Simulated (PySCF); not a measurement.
# Ne²⁺: excitation energies in aug-cc-pwCVQZ, part 2 of 2

Wanted: the excitation energy of neon, up a ladder of methods.

PySCF 2.14.0; aug-cc-pwCVQZ, no relativity, point nucleus. The scripts are equivalent inputs of a driver's runs.

## (4) Ne²⁺ [He] 2s1 2p5, s spin flipped: the ladder of methods

#### UHF

Contents of input.py:

```python
from pyscf import gto, scf, dft, mp, cc
import basis_set_exchange as bse
mol = gto.M(atom="Ne 0 0 0", charge=2, spin=0, symmetry="D2h",
            basis=gto.basis.parse(bse.get_basis("aug-cc-pwCVQZ", elements=["Ne"], fmt="nwchem")))
mf = scf.UHF(mol)
mf.irrep_nelec = {'Ag': (1, 2), 'B1u': (1, 1), 'B2u': (1, 1), 'B3u': (1, 0)}
mf.kernel()
```

What it wrote:

```text
damping factor = 0
level_shift factor = 0
DIIS = <class 'pyscf.scf.diis.CDIIS'>
diis_start_cycle = 1
diis_space = 10
diis_damp = 0
SCF conv_tol = 1e-09
SCF conv_tol_grad = None
number electrons alpha = 4  beta = 4
cycle= 1 E= -125.177276446388  delta_E= -0.00375  |g|= 0.0247  |ddm|= 0.0261
cycle= 2 E= -125.177376291475  delta_E= -9.98e-05  |g|= 0.00421  |ddm|= 0.00496
cycle= 3 E= -125.17737975498  delta_E= -3.46e-06  |g|= 0.000143  |ddm|= 0.00122
cycle= 4 E= -125.177379761432  delta_E= -6.45e-09  |g|= 2.31e-05  |ddm|= 0.000103
cycle= 5 E= -125.177379761642  delta_E= -2.1e-10  |g|= 7.2e-06  |ddm|= 3.59e-05
converged SCF energy = -125.177379761642  <S^2> = 1.0008158  2S+1 = 2.2367976
```

It used 18 s of CPU time after the integrals (shared host).

The occupied shells:

```tsv
shell	electrons	mean orbital energy (eV)	spread (eV)	rms radius (bohr)
1s β	1	-942.97	0	0.183
1s α	1	-941.20	0	0.183
2s β	1	-93.287	0	0.905
2p β	2	-67.243	0	0.917
2p α	3	-63.747	3.771	0.917
```

⟨S²⟩ = 1.001, ⟨L²⟩ = 2.01.

Spin-orbit constants on these orbitals (cm⁻¹; bare nucleus, screened nucleus, mean field): 2p 827.0, 661.6, 592.3.

With the s spin flipped the determinant is a mixture of two multiplicities, not a spectroscopic state.

#### LDA

Changes to input.py:

```diff
@@ -4,3 +4,3 @@
             basis=gto.basis.parse(bse.get_basis("aug-cc-pwCVQZ", elements=["Ne"], fmt="nwchem")))
-mf = scf.UHF(mol)
+mf = dft.UKS(mol, xc="LDA,VWN")
 mf.irrep_nelec = {'Ag': (1, 2), 'B1u': (1, 1), 'B2u': (1, 1), 'B3u': (1, 0)}
```

What it wrote:

```text
damping factor = 0
level_shift factor = 0
DIIS = <class 'pyscf.scf.diis.CDIIS'>
diis_start_cycle = 1
diis_space = 10
diis_damp = 0
SCF conv_tol = 1e-09
SCF conv_tol_grad = None
number electrons alpha = 4  beta = 4
XC functionals = LDA,VWN
    P. A. M. Dirac.,  Math. Proc. Cambridge Philos. Soc. 26, 376 (1930)
    F. Bloch.,  Z. Phys. 57, 545 (1929)
    S. H. Vosko, L. Wilk, and M. Nusair.,  Can. J. Phys. 58, 1200 (1980)
cycle= 1 E= -124.968272715037  delta_E= -0.0075  |g|= 0.0209  |ddm|= 0.536
cycle= 2 E= -124.968288124293  delta_E= -1.54e-05  |g|= 0.00356  |ddm|= 0.0189
cycle= 3 E= -124.968289767376  delta_E= -1.64e-06  |g|= 0.00188  |ddm|= 0.00587
cycle= 4 E= -124.96829034155  delta_E= -5.74e-07  |g|= 3.37e-05  |ddm|= 0.00193
cycle= 5 E= -124.968290341844  delta_E= -2.94e-10  |g|= 2.57e-06  |ddm|= 6.73e-05
converged SCF energy = -124.968290341844  <S^2> = 1.0000859  2S+1 = 2.2361448
```

It used 0.72 s of CPU time after the integrals (shared host).

#### PBE

Changes to input.py:

```diff
@@ -4,3 +4,3 @@
             basis=gto.basis.parse(bse.get_basis("aug-cc-pwCVQZ", elements=["Ne"], fmt="nwchem")))
-mf = dft.UKS(mol, xc="LDA,VWN")
+mf = dft.UKS(mol, xc="PBE")
 mf.irrep_nelec = {'Ag': (1, 2), 'B1u': (1, 1), 'B2u': (1, 1), 'B3u': (1, 0)}
```

What it wrote:

```text
damping factor = 0
level_shift factor = 0
DIIS = <class 'pyscf.scf.diis.CDIIS'>
diis_start_cycle = 1
diis_space = 10
diis_damp = 0
SCF conv_tol = 1e-09
SCF conv_tol_grad = None
number electrons alpha = 4  beta = 4
XC functionals = PBE
    J. P. Perdew, K. Burke, and M. Ernzerhof.,  Phys. Rev. Lett. 77, 3865 (1996)
    J. P. Perdew, K. Burke, and M. Ernzerhof.,  Phys. Rev. Lett. 78, 1396 (1997)
    J. P. Perdew, K. Burke, and M. Ernzerhof.,  Phys. Rev. Lett. 77, 3865 (1996)
    J. P. Perdew, K. Burke, and M. Ernzerhof.,  Phys. Rev. Lett. 78, 1396 (1997)
cycle= 1 E= -125.6075157362  delta_E= -0.00497  |g|= 0.0212  |ddm|= 0.283
cycle= 2 E= -125.607554159115  delta_E= -3.84e-05  |g|= 0.011  |ddm|= 0.0329
cycle= 3 E= -125.607573583983  delta_E= -1.94e-05  |g|= 0.001  |ddm|= 0.0122
cycle= 4 E= -125.607573763023  delta_E= -1.79e-07  |g|= 4.93e-05  |ddm|= 0.00115
cycle= 5 E= -125.607573763533  delta_E= -5.1e-10  |g|= 3.63e-06  |ddm|= 6.54e-05
converged SCF energy = -125.607573763533  <S^2> = 1.0001671  2S+1 = 2.2362174
```

It used 1 s of CPU time after the integrals (shared host).

#### PBE0

Changes to input.py:

```diff
@@ -4,3 +4,3 @@
             basis=gto.basis.parse(bse.get_basis("aug-cc-pwCVQZ", elements=["Ne"], fmt="nwchem")))
-mf = dft.UKS(mol, xc="PBE")
+mf = dft.UKS(mol, xc="PBE0")
 mf.irrep_nelec = {'Ag': (1, 2), 'B1u': (1, 1), 'B2u': (1, 1), 'B3u': (1, 0)}
```

What it wrote:

```text
damping factor = 0
level_shift factor = 0
DIIS = <class 'pyscf.scf.diis.CDIIS'>
diis_start_cycle = 1
diis_space = 10
diis_damp = 0
SCF conv_tol = 1e-09
SCF conv_tol_grad = None
number electrons alpha = 4  beta = 4
XC functionals = PBE0
    C. Adamo and V. Barone.,  J. Chem. Phys. 110, 6158 (1999)
    M. Ernzerhof and G. E. Scuseria.,  J. Chem. Phys. 110, 5029 (1999)
cycle= 1 E= -125.563882257823  delta_E= -0.00355  |g|= 0.0176  |ddm|= 0.209
cycle= 2 E= -125.56392009354  delta_E= -3.78e-05  |g|= 0.00672  |ddm|= 0.0229
cycle= 3 E= -125.56392718787  delta_E= -7.09e-06  |g|= 0.000973  |ddm|= 0.00796
cycle= 4 E= -125.563927354352  delta_E= -1.66e-07  |g|= 5.02e-05  |ddm|= 0.00109
cycle= 5 E= -125.563927355137  delta_E= -7.86e-10  |g|= 3.7e-06  |ddm|= 0.000102
converged SCF energy = -125.563927355137  <S^2> = 1.0002493  2S+1 = 2.236291
```

It used 2.6 s of CPU time after the integrals (shared host).

#### r2SCAN

Changes to input.py:

```diff
@@ -4,3 +4,3 @@
             basis=gto.basis.parse(bse.get_basis("aug-cc-pwCVQZ", elements=["Ne"], fmt="nwchem")))
-mf = dft.UKS(mol, xc="PBE0")
+mf = dft.UKS(mol, xc="R2SCAN")
 mf.irrep_nelec = {'Ag': (1, 2), 'B1u': (1, 1), 'B2u': (1, 1), 'B3u': (1, 0)}
```

What it wrote:

```text
damping factor = 0
level_shift factor = 0
DIIS = <class 'pyscf.scf.diis.CDIIS'>
diis_start_cycle = 1
diis_space = 10
diis_damp = 0
SCF conv_tol = 1e-09
SCF conv_tol_grad = None
number electrons alpha = 4  beta = 4
XC functionals = R2SCAN
    J. W. Furness, A. D. Kaplan, J. Ning, J. P. Perdew, and J. Sun.,  J. Phys. Chem. Lett. 11, 8208-8215 (2020)
    J. W. Furness, A. D. Kaplan, J. Ning, J. P. Perdew, and J. Sun.,  J. Phys. Chem. Lett. 11, 9248-9248 (2020)
    J. W. Furness, A. D. Kaplan, J. Ning, J. P. Perdew, and J. Sun.,  J. Phys. Chem. Lett. 11, 8208-8215 (2020)
    J. W. Furness, A. D. Kaplan, J. Ning, J. P. Perdew, and J. Sun.,  J. Phys. Chem. Lett. 11, 9248-9248 (2020)
cycle= 1 E= -125.600365559663  delta_E= -0.00445  |g|= 0.0234  |ddm|= 0.19
cycle= 2 E= -125.600427090627  delta_E= -6.15e-05  |g|= 0.0105  |ddm|= 0.0338
cycle= 3 E= -125.600443961432  delta_E= -1.69e-05  |g|= 0.00106  |ddm|= 0.0119
cycle= 4 E= -125.60044416127  delta_E= -2e-07  |g|= 5.6e-05  |ddm|= 0.00123
cycle= 5 E= -125.600444162233  delta_E= -9.63e-10  |g|= 4.3e-06  |ddm|= 0.000102
converged SCF energy = -125.600444162233  <S^2> = 1.0002788  2S+1 = 2.2363173
```

It used 2 s of CPU time after the integrals (shared host).

#### CAM-B3LYP

Changes to input.py:

```diff
@@ -4,3 +4,3 @@
             basis=gto.basis.parse(bse.get_basis("aug-cc-pwCVQZ", elements=["Ne"], fmt="nwchem")))
-mf = dft.UKS(mol, xc="R2SCAN")
+mf = dft.UKS(mol, xc="CAMB3LYP")
 mf.irrep_nelec = {'Ag': (1, 2), 'B1u': (1, 1), 'B2u': (1, 1), 'B3u': (1, 0)}
```

What it wrote:

```text
damping factor = 0
level_shift factor = 0
DIIS = <class 'pyscf.scf.diis.CDIIS'>
diis_start_cycle = 1
diis_space = 10
diis_damp = 0
SCF conv_tol = 1e-09
SCF conv_tol_grad = None
number electrons alpha = 4  beta = 4
XC functionals = CAMB3LYP
    T. Yanai, D. P. Tew, and N. C. Handy.,  Chem. Phys. Lett. 393, 51 (2004)
cycle= 1 E= -125.65063402381  delta_E= -0.00485  |g|= 0.0223  |ddm|= 0.27
cycle= 2 E= -125.65069573207  delta_E= -6.17e-05  |g|= 0.00867  |ddm|= 0.0296
cycle= 3 E= -125.650707192298  delta_E= -1.15e-05  |g|= 0.000977  |ddm|= 0.0101
cycle= 4 E= -125.650707397811  delta_E= -2.06e-07  |g|= 7.98e-05  |ddm|= 0.00117
cycle= 5 E= -125.650707400176  delta_E= -2.36e-09  |g|= 6.08e-06  |ddm|= 0.00016
cycle= 6 E= -125.650707400185  delta_E= -8.81e-12  |g|= 3.31e-07  |ddm|= 8.66e-06
converged SCF energy = -125.650707400185  <S^2> = 1.0002093  2S+1 = 2.2362552
```

CPU time 6 s on a shared host, the integrals not counted.

#### TPSSh

Changes to input.py:

```diff
@@ -4,3 +4,3 @@
             basis=gto.basis.parse(bse.get_basis("aug-cc-pwCVQZ", elements=["Ne"], fmt="nwchem")))
-mf = dft.UKS(mol, xc="CAMB3LYP")
+mf = dft.UKS(mol, xc="TPSSH")
 mf.irrep_nelec = {'Ag': (1, 2), 'B1u': (1, 1), 'B2u': (1, 1), 'B3u': (1, 0)}
```

What it wrote:

```text
damping factor = 0
level_shift factor = 0
DIIS = <class 'pyscf.scf.diis.CDIIS'>
diis_start_cycle = 1
diis_space = 10
diis_damp = 0
SCF conv_tol = 1e-09
SCF conv_tol_grad = None
number electrons alpha = 4  beta = 4
XC functionals = TPSSH
    V. N. Staroverov, G. E. Scuseria, J. Tao, and J. P. Perdew.,  J. Chem. Phys. 119, 12129 (2003)
cycle= 1 E= -125.6731209575  delta_E= -0.0035  |g|= 0.024  |ddm|= 0.239
cycle= 2 E= -125.673178452685  delta_E= -5.75e-05  |g|= 0.0109  |ddm|= 0.0349
cycle= 3 E= -125.673197224129  delta_E= -1.88e-05  |g|= 0.000995  |ddm|= 0.0126
cycle= 4 E= -125.673197395177  delta_E= -1.71e-07  |g|= 4.88e-05  |ddm|= 0.00114
cycle= 5 E= -125.673197395756  delta_E= -5.79e-10  |g|= 5.07e-06  |ddm|= 7.72e-05
converged SCF energy = -125.673197395756  <S^2> = 1.0002195  2S+1 = 2.2362643
```

It used 3.4 s of CPU time after the integrals (shared host).

#### r2SCAN0

Changes to input.py:

```diff
@@ -4,3 +4,3 @@
             basis=gto.basis.parse(bse.get_basis("aug-cc-pwCVQZ", elements=["Ne"], fmt="nwchem")))
-mf = dft.UKS(mol, xc="TPSSH")
+mf = dft.UKS(mol, xc="HYB_MGGA_XC_R2SCAN0")
 mf.irrep_nelec = {'Ag': (1, 2), 'B1u': (1, 1), 'B2u': (1, 1), 'B3u': (1, 0)}
```

What it wrote:

```text
damping factor = 0
level_shift factor = 0
DIIS = <class 'pyscf.scf.diis.CDIIS'>
diis_start_cycle = 1
diis_space = 10
diis_damp = 0
SCF conv_tol = 1e-09
SCF conv_tol_grad = None
number electrons alpha = 4  beta = 4
XC functionals = HYB_MGGA_XC_R2SCAN0
    M. Bursch, H. Neugebauer, S. Ehlert, and S. Grimme.,  J. Chem. Phys. 156, 134105 (2022)
cycle= 1 E= -125.564125000172  delta_E= -0.00371  |g|= 0.0202  |ddm|= 0.146
cycle= 2 E= -125.564177721725  delta_E= -5.27e-05  |g|= 0.00642  |ddm|= 0.0236
cycle= 3 E= -125.564183951272  delta_E= -6.23e-06  |g|= 0.00121  |ddm|= 0.00788
cycle= 4 E= -125.564184201817  delta_E= -2.51e-07  |g|= 8.11e-05  |ddm|= 0.0013
cycle= 5 E= -125.564184204163  delta_E= -2.35e-09  |g|= 4.96e-06  |ddm|= 0.000156
cycle= 6 E= -125.56418420417  delta_E= -6.86e-12  |g|= 2.92e-07  |ddm|= 7.65e-06
converged SCF energy = -125.56418420417  <S^2> = 1.0003545  2S+1 = 2.2363851
```

CPU time 3.8 s on a shared host, the integrals not counted.

#### MP2 (valence)

Contents of input.py:

```python
from pyscf import gto, scf, dft, mp, cc
import basis_set_exchange as bse
mol = gto.M(atom="Ne 0 0 0", charge=2, spin=0, symmetry="D2h",
            basis=gto.basis.parse(bse.get_basis("aug-cc-pwCVQZ", elements=["Ne"], fmt="nwchem")))
mf = scf.UHF(mol)
mf.irrep_nelec = {'Ag': (1, 2), 'B1u': (1, 1), 'B2u': (1, 1), 'B3u': (1, 0)}
mf.kernel()
mp.UMP2(mf, frozen=1).kernel()
```

The driver printed no log here.

CPU time 2.3 s on a shared host, the integrals not counted.

With 6 electrons correlated, the MP2 correlation energy is -0.25162 hartree (-0.04347 same spin, -0.20815 opposite spin); the SCS form gives -0.26427. Largest pairs of shells: 2p-2p -0.1745, 2s-2p -0.0771, 2s-2s 0.0000.

## (5) Ne²⁺ [He] 2s1 2p5, s spin flipped, continued

#### MP2 (valence and next inner shell)

input.py: that of step 4 with these lines changed.

```diff
@@ -7,2 +7,2 @@
 mf.kernel()
-mp.UMP2(mf, frozen=1).kernel()
+mp.UMP2(mf, frozen=0).kernel()
```

This step left no log, only its results.

CPU time 2.4 s on a shared host, the integrals not counted.

With 8 electrons correlated, the MP2 correlation energy is -0.31778 hartree (-0.05533 same spin, -0.26245 opposite spin); the SCS form gives -0.33338. Largest pairs of shells: 2p-2p -0.1745, 2s-2p -0.0771, 1s-1s -0.0382, 1s-2p -0.0246, 1s-2s -0.0034.

Radial density 4πr²ρ of Ne²⁺ at UHF:

```tsv
r (bohr)	density	spin density
0.00241	0.0422	-0.001
0.00405	0.115	-0.004
0.00682	0.309	-0.011
0.0115	0.796	-0.027
0.0193	1.93	-0.065
0.0324	4.20	-0.139
0.0546	7.69	-0.238
0.0918	10.6	-0.247
0.154	9.37	0.040
0.260	5.69	0.447
0.437	6.08	0.176
0.735	6.44	-0.269
1.24	2.46	-0.016
2.08	0.200	0.024
3.50	0.00218	0.001
5.88	1.15e-05	0.000
```

## (6) Orbital energies side by side

Highest occupied Hartree-Fock shell of each state: Ne²⁺ [He] 2s1 2p5 2p β at -60.439 eV; Ne²⁺ [He] 2s1 2p5, s spin flipped 2p α at -63.747 eV.

## (7) Differences of total energies

Excitation energy: Ne²⁺ [He] 2s2 2p4 (3P) → Ne²⁺ [He] 2s1 2p5 (3P).

```tsv
method	value (eV)
UHF	26.495
LDA	22.598
PBE	22.920
PBE0	23.845
r2SCAN	23.910
CAM-B3LYP	23.618
TPSSh	23.931
r2SCAN0	24.493
MP2 (valence)	25.503
SCS-MP2 (valence)	25.407
MP2 (valence and next inner shell)	25.425
SCS-MP2 (valence and next inner shell)	25.362
```

Excitation energy: Ne²⁺ [He] 2s2 2p4 (3P) → Ne²⁺ [He] 2s1 2p5, s spin flipped.

```tsv
method	value (eV)
UHF	32.677
LDA	25.128
PBE	25.787
PBE0	27.467
r2SCAN	28.020
CAM-B3LYP	26.907
TPSSh	27.342
r2SCAN0	29.008
MP2 (valence)	30.332
SCS-MP2 (valence)	29.978
MP2 (valence and next inner shell)	30.216
SCS-MP2 (valence and next inner shell)	29.910
```

The upper determinant mixes two multiplicities, so it lies between the two terms.

The differences also use runs on Ne²⁺ [He] 2s2 2p4 (3P), which are not shown here.

## (8) Outcome

What follows sums up all 2 parts.

| quantity | value |
| --- | --- |
| excitation energy, Ne²⁺ → [He] 2s1 2p5 | UHF 26.495, MP2 (valence and next inner shell) 25.425 eV |
| excitation energy, Ne²⁺ → [He] 2s1 2p5, s spin flipped | UHF 32.677, MP2 (valence and next inner shell) 30.216 eV |

**Reading.** For the first difference the methods span 3.896 eV, from LDA (22.598) to UHF (26.495). No reference value is at hand in this session. All values hold for this basis alone; no basis-set limit was taken.
